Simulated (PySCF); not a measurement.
# C5H8Si: core binding energies at several levels of theory, part 3 of 4

PySCF 2.14.0. Atoms count from 0.

## 7. Core-electron binding energies: HF, X2C

What the job is given:

```
{"job": {"kind": "xps", "xc": "HF"}, "charge": 0, "multiplicity": 1}
C     -1.018235     2.208136     1.271691
C     -1.007855     1.276518     0.490957
C     -0.924294     0.140530    -0.365955
C     -1.667160     0.023892    -1.483746
Si     0.313253    -1.197122     0.145625
C      2.032842    -0.468000     0.306055
H     -1.043630     3.042983     1.947039
H     -2.379047     0.798082    -1.787915
H     -1.581696    -0.857230    -2.126170
H     -0.119068    -1.780325     1.453498
H      0.266323    -2.265305    -0.901108
H      2.761697    -1.239325     0.598886
H      2.359810    -0.024871    -0.646679
H      2.038784     0.321792     1.072868
```

Level: delta-SCF UKS HF, pcX-2 on the ionised atom, pcseg-1 elsewhere, spin-free X2C.

What it wrote:

```text
ground state, core basis on atom 0 (C), 159 functions
  cycle   1  E = -483.35348630  |g| = 4.13e-01
  cycle   2  E = -483.41998109  |g| = 1.39e-01
  cycle   3  E = -483.42567686  |g| = 8.09e-02
  cycle   4  E = -483.42755114  |g| = 1.76e-02
  cycle   5  E = -483.42763576  |g| = 3.71e-03
  cycle   6  E = -483.42764237  |g| = 1.03e-03
  cycle   7  E = -483.42764311  |g| = 3.41e-04
  E(ground) = -483.42764311 Eh
hole in C 1s of atom 0
  cycle   1  E = -472.18915907  |g| = 1.49e+00
  cycle   2  E = -472.43318118  |g| = 9.70e-01
  cycle   3  E = -472.75251042  |g| = 1.90e-01
  cycle   4  E = -472.76873240  |g| = 5.70e-02
  cycle   5  E = -472.77114785  |g| = 2.75e-02
  cycle   6  E = -472.77277577  |g| = 2.33e-02
  cycle   7  E = -472.77502684  |g| = 2.00e-02
  cycle   8  E = -472.77869194  |g| = 1.44e-02
  cycle   9  E = -472.78046056  |g| = 7.81e-03
  cycle  10  E = -472.78066763  |g| = 7.23e-03
  cycle  11  E = -472.78102629  |g| = 6.16e-03
  cycle  12  E = -472.78160675  |g| = 4.18e-03
  cycle  13  E = -472.78185524  |g| = 2.28e-03
  cycle  14  E = -472.78184193  |g| = 1.72e-03
  cycle  15  E = -472.78186662  |g| = 5.98e-04
  cycle  16  E = -472.78186795  |g| = 3.79e-04
  E(ion) = -472.78186795 Eh   <S^2> = 1.2798   hole on atom = 1.000   binding energy = 289.686 eV
ground state, core basis on atom 1 (C), 159 functions
  cycle   1  E = -483.42890396  |g| = 2.72e-02
  cycle   2  E = -483.42897661  |g| = 9.41e-03
  cycle   3  E = -483.42899195  |g| = 5.87e-03
  cycle   4  E = -483.42900019  |g| = 4.14e-04
  E(ground) = -483.42900019 Eh
hole in C 1s of atom 1
  cycle   1  E = -472.18126829  |g| = 1.50e+00
  cycle   2  E = -472.38125459  |g| = 1.00e+00
  cycle   3  E = -472.71871994  |g| = 2.34e-01
  cycle   4  E = -472.74180096  |g| = 5.97e-02
  cycle   5  E = -472.74447409  |g| = 2.87e-02
  cycle   6  E = -472.74640161  |g| = 2.71e-02
  cycle   7  E = -472.74955265  |g| = 2.60e-02
  cycle   8  E = -472.75494113  |g| = 2.38e-02
  cycle   9  E = -472.76196383  |g| = 1.49e-02
  cycle  10  E = -472.76077928  |g| = 2.00e-02
  cycle  11  E = -472.76207202  |g| = 1.70e-02
  cycle  12  E = -472.76476530  |g| = 8.82e-03
  cycle  13  E = -472.76419697  |g| = 1.51e-02
  cycle  14  E = -472.76504780  |g| = 3.91e-03
  cycle  15  E = -472.76513953  |g| = 3.02e-03
  cycle  16  E = -472.76519457  |g| = 2.24e-04
  cycle  17  E = -472.76519467  |g| = 1.24e-04
  E(ion) = -472.76519467 Eh   <S^2> = 1.5780   hole on atom = 1.000   binding energy = 290.177 eV
ground state, core basis on atom 2 (C), 159 functions
  cycle   1  E = -483.42798879  |g| = 3.00e-02
  cycle   2  E = -483.42810622  |g| = 5.58e-03
  cycle   3  E = -483.42811509  |g| = 2.65e-03
  cycle   4  E = -483.42811687  |g| = 4.74e-04
  E(ground) = -483.42811687 Eh
hole in C 1s of atom 2
  cycle   1  E = -472.17247043  |g| = 1.51e+00
  cycle   2  E = -472.43264473  |g| = 9.40e-01
  cycle   3  E = -472.73719945  |g| = 1.77e-01
  cycle   4  E = -472.75097546  |g| = 6.27e-02
  cycle   5  E = -472.75337505  |g| = 2.40e-02
  cycle   6  E = -472.75449587  |g| = 1.81e-02
  cycle   7  E = -472.75575955  |g| = 1.52e-02
  cycle   8  E = -472.75730042  |g| = 1.37e-02
  cycle   9  E = -472.75876678  |g| = 1.16e-02
  cycle  10  E = -472.76048208  |g| = 9.26e-03
  cycle  11  E = -472.76087420  |g| = 8.23e-03
  cycle  12  E = -472.76151721  |g| = 6.57e-03
  cycle  13  E = -472.76193366  |g| = 5.76e-03
  cycle  14  E = -472.76231973  |g| = 3.55e-03
  cycle  15  E = -472.76229308  |g| = 3.00e-03
  cycle  16  E = -472.76239658  |g| = 1.53e-03
  cycle  17  E = -472.76241434  |g| = 1.18e-03
  cycle  18  E = -472.76242158  |g| = 5.40e-04
  cycle  19  E = -472.76242290  |g| = 2.45e-04
  E(ion) = -472.76242290 Eh   <S^2> = 1.2716   hole on atom = 1.000   binding energy = 290.228 eV
ground state, core basis on atom 3 (C), 159 functions
  cycle   1  E = -483.42439673  |g| = 2.59e-02
  cycle   2  E = -483.42446049  |g| = 8.23e-03
  cycle   3  E = -483.42447340  |g| = 4.41e-03
  cycle   4  E = -483.42447808  |g| = 6.53e-04
  cycle   5  E = -483.42447821  |g| = 2.16e-04
  E(ground) = -483.42447821 Eh
hole in C 1s of atom 3
  cycle   1  E = -472.16215550  |g| = 1.49e+00
  cycle   2  E = -472.44767972  |g| = 9.30e-01
  cycle   3  E = -472.74766360  |g| = 1.27e-01
  cycle   4  E = -472.75731634  |g| = 3.71e-02
  cycle   5  E = -472.75895527  |g| = 2.43e-02
  cycle   6  E = -472.76019129  |g| = 1.70e-02
  cycle   7  E = -472.76100391  |g| = 1.22e-02
  cycle   8  E = -472.76180008  |g| = 9.80e-03
  cycle   9  E = -472.76266364  |g| = 7.30e-03
  cycle  10  E = -472.76318829  |g| = 6.11e-03
  cycle  11  E = -472.76352071  |g| = 5.39e-03
  cycle  12  E = -472.76388239  |g| = 4.40e-03
  cycle  13  E = -472.76418043  |g| = 3.10e-03
  cycle  14  E = -472.76428978  |g| = 2.12e-03
  cycle  15  E = -472.76433676  |g| = 1.46e-03
  cycle  16  E = -472.76435203  |g| = 9.08e-04
  cycle  17  E = -472.76435705  |g| = 5.70e-04
  cycle  18  E = -472.76435929  |g| = 3.72e-04
  E(ion) = -472.76435929 Eh   <S^2> = 1.1226   hole on atom = 1.000   binding energy = 290.077 eV
ground state, core basis on atom 4 (Si), 170 functions
  cycle   1  E = -483.49288447  |g| = 7.37e-02
  cycle   2  E = -483.49311725  |g| = 8.13e-03
  cycle   3  E = -483.49313211  |g| = 3.61e-03
  cycle   4  E = -483.49313550  |g| = 9.23e-04
  cycle   5  E = -483.49313596  |g| = 4.27e-04
  E(ground) = -483.49313596 Eh
hole in Si 1s of atom 4
  cycle   1  E = -414.55545379  |g| = 4.32e+00
  cycle   2  E = -415.49624429  |g| = 1.02e+00
  cycle   3  E = -415.60678414  |g| = 1.09e-01
  cycle   4  E = -415.61071417  |g| = 4.52e-02
  cycle   5  E = -415.61170456  |g| = 1.12e-02
  cycle   6  E = -415.61179966  |g| = 4.61e-03
  cycle   7  E = -415.61183233  |g| = 2.31e-03
  cycle   8  E = -415.61184404  |g| = 1.33e-03
  cycle   9  E = -415.61185018  |g| = 7.84e-04
  cycle  10  E = -415.61185301  |g| = 6.46e-04
  cycle  11  E = -415.61185459  |g| = 6.47e-04
  cycle  12  E = -415.61185433  |g| = 6.44e-04
  cycle  13  E = -415.61184500  |g| = 5.20e-04
  cycle  14  E = -415.61183618  |g| = 3.63e-04
  E(ion) = -415.61183618 Eh   <S^2> = 0.7551   hole on atom = 1.000   binding energy = 1847.144 eV
hole in Si 2p of atom 4
  cycle   1  E = -479.26753781  |g| = 1.21e+00
  cycle   2  E = -479.55212840  |g| = 4.19e-01
  cycle   3  E = -479.59121517  |g| = 5.37e-02
  cycle   4  E = -479.59246172  |g| = 3.16e-02
  cycle   5  E = -479.59301748  |g| = 8.71e-03
  cycle   6  E = -479.59311325  |g| = 4.73e-03
  cycle   7  E = -479.59315995  |g| = 2.35e-03
  cycle   8  E = -479.59317272  |g| = 1.16e-03
  cycle   9  E = -479.59317711  |g| = 6.72e-04
  cycle  10  E = -479.59317895  |g| = 5.99e-04
  cycle  11  E = -479.59318015  |g| = 6.03e-04
  cycle  12  E = -479.59317905  |g| = 5.91e-04
  cycle  13  E = -479.59317134  |g| = 4.94e-04
  E(ion) = -479.59317134 Eh   <S^2> = 0.7600   hole on atom = 1.002   binding energy = 106.123 eV
  2p3/2 = 105.933 eV   2p1/2 = 106.528 eV
ground state, core basis on atom 5 (C), 159 functions
  cycle   1  E = -483.42334324  |g| = 2.48e-02
  cycle   2  E = -483.42341648  |g| = 3.41e-03
  cycle   3  E = -483.42342082  |g| = 1.27e-03
  cycle   4  E = -483.42342137  |g| = 4.68e-04
  E(ground) = -483.42342137 Eh
hole in C 1s of atom 5
  cycle   1  E = -472.20833624  |g| = 1.49e+00
  cycle   2  E = -472.57577010  |g| = 7.54e-01
  cycle   3  E = -472.76284682  |g| = 9.65e-02
  cycle   4  E = -472.76684987  |g| = 2.09e-02
  cycle   5  E = -472.76739039  |g| = 1.40e-02
  cycle   6  E = -472.76768848  |g| = 8.15e-03
  cycle   7  E = -472.76782436  |g| = 2.87e-03
  cycle   8  E = -472.76783802  |g| = 1.14e-03
  cycle   9  E = -472.76784022  |g| = 4.31e-04
  E(ion) = -472.76784022 Eh   <S^2> = 0.7836   hole on atom = 1.000   binding energy = 289.953 eV
```

Run time: 47 s. Hardware: 1 thread of Arm Neoverse V1, shared host; peak memory 0.55 GiB.

The holes in one table. −ε is the ground-state orbital energy:

| hole | stands for | environment | ΔSCF (eV; 2p as the shell's mean) | −ε (eV) | ⟨S²⟩ |
| --- | --- | --- | --- | --- | --- |
| C1s on C0 | C0 | terminal alkyne carbon | 289.69 (doubtful) | 305.8 | 1.280 |
| C1s on C1 | C1 | alkyne carbon | 290.18 (doubtful) | 306.1 | 1.578 |
| C1s on C2 | C2 | fully substituted alkene carbon | 290.23 (doubtful) | 306.3 | 1.272 |
| C1s on C3 | C3 | terminal =CH2 carbon | 290.08 (doubtful) | 306.5 | 1.123 |
| Si1s on Si4 | Si4 | silicon bonded to 2 C, 2 H | 1847.14 | 1875.9 | 0.755 |
| Si2p on Si4 | Si4 | silicon bonded to 2 C, 2 H | 106.13 | 115.0 | 0.760 |
| C1s on C5 | C5 | methyl carbon bonded to Si | 289.95 | 305.2 | 0.784 |

Doubtful: the ion did not converge, its hole moved, or its ⟨S²⟩ is well above 0.75.

With the spin-orbit splitting: Si4 2p3/2 105.93, 2p1/2 106.53 eV. The table gives each 2p level as the mean over the whole 2p shell (two parts 2p3/2, one part 2p1/2), which differs a little from the single hole in the log.

## 8. Core holes by ΔSCF: SCAN, X2C

The job, as its differences from that of step 7:

```diff
@@ -1,2 +1,2 @@
-{"job": {"kind": "xps", "xc": "HF"}, "charge": 0, "multiplicity": 1}
+{"job": {"kind": "xps", "basis": "pcX-1"}, "charge": 0, "multiplicity": 1}
 C     -1.018235     2.208136     1.271691
```

With the program's defaults for keys left out, this is: delta-SCF UKS SCAN, pcX-1 on the ionised atom, pcseg-1 elsewhere, spin-free X2C.

What it wrote:

```text
ground state, core basis on atom 0 (C), 138 functions
  cycle   1  E = -485.13875909  |g| = 5.29e-01
  cycle   2  E = -485.10200130  |g| = 6.22e-01
  cycle   3  E = -485.21149242  |g| = 1.35e-01
  cycle   4  E = -485.21521304  |g| = 6.85e-02
  cycle   5  E = -485.21630157  |g| = 2.21e-02
  cycle   6  E = -485.21641962  |g| = 1.07e-02
  cycle   7  E = -485.21645292  |g| = 2.64e-03
  cycle   8  E = -485.21645616  |g| = 6.77e-04
  cycle   9  E = -485.21645568  |g| = 1.61e-04
  E(ground) = -485.25815409 Eh
hole in C 1s of atom 0
  cycle   1  E = -473.97272529  |g| = 1.50e+00
  cycle   2  E = -472.24013740  |g| = 2.18e+00
  cycle   3  E = -474.28611020  |g| = 6.62e-01
  cycle   4  E = -474.45138070  |g| = 3.96e-01
  cycle   5  E = -474.53766991  |g| = 1.86e-01
  cycle   6  E = -474.55366254  |g| = 8.39e-02
  cycle   7  E = -474.55758240  |g| = 1.95e-02
  cycle   8  E = -474.55788306  |g| = 1.27e-02
  cycle   9  E = -474.55803638  |g| = 7.25e-03
  cycle  10  E = -474.55817274  |g| = 6.11e-03
  cycle  11  E = -474.55823882  |g| = 3.13e-03
  cycle  12  E = -474.55826561  |g| = 2.03e-03
  cycle  13  E = -474.55827682  |g| = 1.04e-03
  cycle  14  E = -474.55828384  |g| = 5.73e-04
  cycle  15  E = -474.55828349  |g| = 2.37e-04
  E(ion) = -474.59892263 Eh   <S^2> = 0.8494   hole on atom = 1.000   binding energy = 290.052 eV
ground state, core basis on atom 1 (C), 138 functions
  cycle   1  E = -485.21469498  |g| = 6.29e-02
  cycle   2  E = -485.20733260  |g| = 1.75e-01
  cycle   3  E = -485.21562535  |g| = 1.07e-02
  cycle   4  E = -485.21565078  |g| = 5.04e-03
  cycle   5  E = -485.21565910  |g| = 6.34e-04
  cycle   6  E = -485.21565884  |g| = 2.08e-04
  E(ground) = -485.25748698 Eh
hole in C 1s of atom 1
  cycle   1  E = -473.96213731  |g| = 1.51e+00
  cycle   2  E = -472.44650654  |g| = 2.15e+00
  cycle   3  E = -474.35710149  |g| = 5.47e-01
  cycle   4  E = -474.42937784  |g| = 3.93e-01
  cycle   5  E = -474.51131259  |g| = 1.86e-01
  cycle   6  E = -474.52696201  |g| = 8.75e-02
  cycle   7  E = -474.53151167  |g| = 2.96e-02
  cycle   8  E = -474.53236315  |g| = 1.40e-02
  cycle   9  E = -474.53294007  |g| = 1.13e-02
  cycle  10  E = -474.53344644  |g| = 7.85e-03
  cycle  11  E = -474.53368990  |g| = 5.24e-03
  cycle  12  E = -474.53380487  |g| = 3.58e-03
  cycle  13  E = -474.53385184  |g| = 2.17e-03
  cycle  14  E = -474.53387219  |g| = 1.41e-03
  cycle  15  E = -474.53387821  |g| = 9.11e-04
  cycle  16  E = -474.53387920  |g| = 2.82e-04
  E(ion) = -474.57391916 Eh   <S^2> = 0.9164   hole on atom = 1.000   binding energy = 290.715 eV
ground state, core basis on atom 2 (C), 138 functions
  cycle   1  E = -485.21489096  |g| = 4.79e-02
  cycle   2  E = -485.21294658  |g| = 9.60e-02
  cycle   3  E = -485.21524687  |g| = 2.41e-02
  cycle   4  E = -485.21540941  |g| = 6.31e-03
  cycle   5  E = -485.21541662  |g| = 3.68e-03
  cycle   6  E = -485.21541986  |g| = 5.42e-04
  cycle   7  E = -485.21542100  |g| = 1.23e-04
  E(ground) = -485.25658057 Eh
hole in C 1s of atom 2
  cycle   1  E = -473.94589774  |g| = 1.52e+00
  cycle   2  E = -472.79146824  |g| = 2.06e+00
  cycle   3  E = -474.24866684  |g| = 7.39e-01
  cycle   4  E = -474.39116688  |g| = 4.94e-01
  cycle   5  E = -474.51376346  |g| = 1.68e-01
  cycle   6  E = -474.52511066  |g| = 8.30e-02
  cycle   7  E = -474.52951327  |g| = 1.97e-02
  cycle   8  E = -474.52988712  |g| = 9.02e-03
  cycle   9  E = -474.53012521  |g| = 7.59e-03
  cycle  10  E = -474.53034117  |g| = 7.09e-03
  cycle  11  E = -474.53054966  |g| = 5.95e-03
  cycle  12  E = -474.53075654  |g| = 3.07e-03
  cycle  13  E = -474.53079161  |g| = 1.63e-03
  cycle  14  E = -474.53080058  |g| = 1.01e-03
  cycle  15  E = -474.53080219  |g| = 7.33e-04
  cycle  16  E = -474.53080315  |g| = 5.48e-04
  cycle  17  E = -474.53080433  |g| = 4.12e-04
  E(ion) = -474.57072036 Eh   <S^2> = 0.9089   hole on atom = 1.000   binding energy = 290.777 eV
ground state, core basis on atom 3 (C), 138 functions
  cycle   1  E = -485.21373317  |g| = 5.55e-02
  cycle   2  E = -485.21021050  |g| = 1.24e-01
  cycle   3  E = -485.21448769  |g| = 7.58e-03
  cycle   4  E = -485.21450014  |g| = 5.24e-03
  cycle   5  E = -485.21450657  |g| = 2.62e-03
  cycle   6  E = -485.21450759  |g| = 7.91e-04
  cycle   7  E = -485.21450762  |g| = 1.25e-04
  E(ground) = -485.25558487 Eh
hole in C 1s of atom 3
  cycle   1  E = -473.95338160  |g| = 1.50e+00
  cycle   2  E = -472.66403160  |g| = 2.05e+00
  cycle   3  E = -474.24676961  |g| = 7.14e-01
  cycle   4  E = -474.33417021  |g| = 5.87e-01
  cycle   5  E = -474.52791818  |g| = 1.98e-01
  cycle   6  E = -474.54781149  |g| = 4.82e-02
  cycle   7  E = -474.54933332  |g| = 1.04e-02
  cycle   8  E = -474.54942951  |g| = 6.72e-03
  cycle   9  E = -474.54948582  |g| = 4.36e-03
  cycle  10  E = -474.54952703  |g| = 2.46e-03
  cycle  11  E = -474.54955460  |g| = 1.79e-03
  cycle  12  E = -474.54956674  |g| = 8.04e-04
  cycle  13  E = -474.54956934  |g| = 4.05e-04
  E(ion) = -474.58990489 Eh   <S^2> = 0.8095   hole on atom = 1.000   binding energy = 290.228 eV
ground state, core basis on atom 4 (Si), 150 functions
  cycle   1  E = -485.31151277  |g| = 1.84e-01
  cycle   2  E = -485.30978038  |g| = 8.79e-02
  cycle   3  E = -485.30575684  |g| = 1.41e-01
  cycle   4  E = -485.31192673  |g| = 2.12e-02
  cycle   5  E = -485.31199842  |g| = 1.28e-02
  cycle   6  E = -485.31204231  |g| = 1.54e-03
  cycle   7  E = -485.31204395  |g| = 3.09e-04
  E(ground) = -485.31089595 Eh
hole in Si 1s of atom 4
  cycle   1  E = -416.38975885  |g| = 4.35e+00
  cycle   2  E = -416.31932458  |g| = 2.18e+00
  cycle   3  E = -416.76303222  |g| = 1.05e+00
  cycle   4  E = -417.21509372  |g| = 6.60e-01
  cycle   5  E = -417.40197308  |g| = 2.97e-01
  cycle   6  E = -417.44518790  |g| = 1.03e-01
  cycle   7  E = -417.44985293  |g| = 5.47e-02
  cycle   8  E = -417.45177675  |g| = 6.89e-03
  cycle   9  E = -417.45180473  |g| = 2.59e-03
  cycle  10  E = -417.45180889  |g| = 6.46e-04
  cycle  11  E = -417.45180931  |g| = 4.10e-04
  E(ion) = -417.45945983 Eh   <S^2> = 0.7523   hole on atom = 1.000   binding energy = 1846.332 eV
hole in Si 2p of atom 4
  cycle   1  E = -481.04560860  |g| = 1.23e+00
  cycle   2  E = -480.80292133  |g| = 1.16e+00
  cycle   3  E = -481.24395649  |g| = 4.70e-01
  cycle   4  E = -481.33644423  |g| = 2.64e-01
  cycle   5  E = -481.36781987  |g| = 9.54e-02
  cycle   6  E = -481.37148979  |g| = 5.01e-02
  cycle   7  E = -481.37304202  |g| = 1.18e-02
  cycle   8  E = -481.37313138  |g| = 2.34e-03
  cycle   9  E = -481.37313502  |g| = 6.59e-04
  cycle  10  E = -481.37313438  |g| = 4.50e-04
  E(ion) = -481.38398250 Eh   <S^2> = 0.7521   hole on atom = 1.002   binding energy = 106.857 eV
  2p3/2 = 106.633 eV   2p1/2 = 107.254 eV
ground state, core basis on atom 5 (C), 138 functions
  cycle   1  E = -485.21296776  |g| = 4.45e-02
  cycle   2  E = -485.21271216  |g| = 5.19e-02
  cycle   3  E = -485.21341672  |g| = 1.43e-02
  cycle   4  E = -485.21345017  |g| = 9.35e-03
  cycle   5  E = -485.21347042  |g| = 2.54e-03
  cycle   6  E = -485.21347150  |g| = 8.56e-04
  cycle   7  E = -485.21347159  |g| = 1.90e-04
  E(ground) = -485.25457522 Eh
hole in C 1s of atom 5
  cycle   1  E = -473.98405513  |g| = 1.50e+00
  cycle   2  E = -473.37005108  |g| = 1.73e+00
  cycle   3  E = -474.49543503  |g| = 3.45e-01
  cycle   4  E = -474.52069763  |g| = 2.20e-01
  cycle   5  E = -474.54584304  |g| = 8.53e-02
  cycle   6  E = -474.54963805  |g| = 2.76e-02
  cycle   7  E = -474.54994088  |g| = 1.50e-02
  cycle   8  E = -474.55006851  |g| = 4.66e-03
  cycle   9  E = -474.55008311  |g| = 1.82e-03
  cycle  10  E = -474.55008594  |g| = 8.10e-04
  cycle  11  E = -474.55008510  |g| = 4.24e-04
  E(ion) = -474.59016594 Eh   <S^2> = 0.7669   hole on atom = 1.000   binding energy = 290.193 eV
```

It took 52 s on 1 thread of Arm Neoverse V1, shared host; peak memory 0.55 GiB.

The holes in one table. −ε is the ground-state orbital energy:

| hole | stands for | environment | ΔSCF (eV; 2p as the shell's mean) | −ε (eV) | ⟨S²⟩ |
| --- | --- | --- | --- | --- | --- |
| C1s on C0 | C0 | terminal alkyne carbon | 290.05 | 273.6 | 0.849 |
| C1s on C1 | C1 | alkyne carbon | 290.71 (doubtful) | 273.8 | 0.916 |
| C1s on C2 | C2 | fully substituted alkene carbon | 290.78 (doubtful) | 274.3 | 0.909 |
| C1s on C3 | C3 | terminal =CH2 carbon | 290.23 | 274.1 | 0.810 |
| Si1s on Si4 | Si4 | silicon bonded to 2 C, 2 H | 1846.33 | 1793.3 | 0.752 |
| Si2p on Si4 | Si4 | silicon bonded to 2 C, 2 H | 106.84 | 96.2 | 0.752 |
| C1s on C5 | C5 | methyl carbon bonded to Si | 290.19 | 273.2 | 0.767 |

Doubtful: the ion did not converge, its hole moved, or its ⟨S²⟩ is well above 0.75. Rows just under that mark are hardly safer.

With the spin-orbit splitting: Si4 2p3/2 106.63, 2p1/2 107.25 eV. The table gives each 2p level as the mean over the whole 2p shell (two parts 2p3/2, one part 2p1/2), which differs a little from the single hole in the log.

(Part 3 of 4 ends here.)
